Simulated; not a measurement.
# YCo5: the cost of one run

Method: DFT r²SCAN, scalar-relativistic, plane waves, PAW (the target; the first runs use scalar-relativistic PBE).

2 further runs of the same task are left out: 2 set aside as unsound or not needed.

## 1. The system as given

Symmetry: P6/mmm, No. 191, hexagonal system. Conventional cell: a = 4.942 Å, b = 4.942 Å, c = 3.976 Å, α = 90.00°, β = 90.00°, γ = 120.00°. Around Y (site symmetry 6/mmm) lie 18 Co at 2.85 to 3.17 Å. Co (site symmetry -6m2) has 6 Co at 2.45 Å as nearest neighbours. Co (site symmetry mmm) has 8 Co at 2.45 to 2.47 Å as nearest neighbours.

Coordinates:

```cif
data_structure
_symmetry_space_group_name_H-M 'P6/mmm'
_symmetry_Int_Tables_number 191
_cell_length_a 4.9420
_cell_length_b 4.9420
_cell_length_c 3.9760
_cell_angle_alpha 90.000
_cell_angle_beta 90.000
_cell_angle_gamma 120.000
_cell_volume 84.10
loop_
_atom_site_label
_atom_site_type_symbol
_atom_site_symmetry_multiplicity
_atom_site_Wyckoff_symbol
_atom_site_fract_x
_atom_site_fract_y
_atom_site_fract_z
_atom_site_occupancy
Y1 Y 1 a 0.00000 0.00000 0.00000 1
Co1 Co 2 c 0.33333 0.66667 0.00000 1
Co2 Co 3 g 0.50000 0.00000 0.50000 1
```

Starting moments: Co 1.50 μB.

## 2. Relaxing cell and atoms (PBE, 6×6×6 mesh)

The input, input.yaml:

```yaml
crystal:
  lattice:
    - [4.942, 0.0, 0.0]
    - [-2.471, 4.2798975455, 0.0]
    - [0.0, 0.0, 3.976]
  atoms:
    - { symbol: "Y", position: [0.0, 0.0, 0.0] }
    - { symbol: Co, position: [0.3333333333, 0.6666666667, 0.0], spin: 1.5 }
    - { symbol: Co, position: [0.6666666667, 0.3333333333, 0.0], spin: 1.5 }
    - { symbol: Co, position: [0.5, 0.0, 0.5], spin: 1.5 }
    - { symbol: Co, position: [0.5, 0.5, 0.5], spin: 1.5 }
    - { symbol: Co, position: [0.0, 0.5, 0.5], spin: 1.5 }
basis:
  ecutwfc: 420
  ecutrho_ratio: 4
kpoints:
  mp_grid: { grid: [6, 6, 6] }
hamiltonian:
  xc: pbe
scf:
  occupations: { method: gaussian, width: 0.05 }
output:
  forces: true
  stress: true
  eigenvalues: true
  populations: true
magnetization:
  spin_polarized: true
relax:
  f_tol: 0.03
  max_steps: 60
  cell: { stress_tol: 0.3 }
```

On the command line:

```console
$ dft run input.yaml --threads 4 --pin off --max-ram 10240MiB --backend cpu --events-out ev --progress --plain --runs-dir out
```

**Question.** How long does this run take on 4 threads of Intel Xeon Platinum 8259CL at 2.50GHz (Skylake/Cascade Lake), shared host, and how much memory does it need?

About 74 s, with a peak of 0.69 GiB.
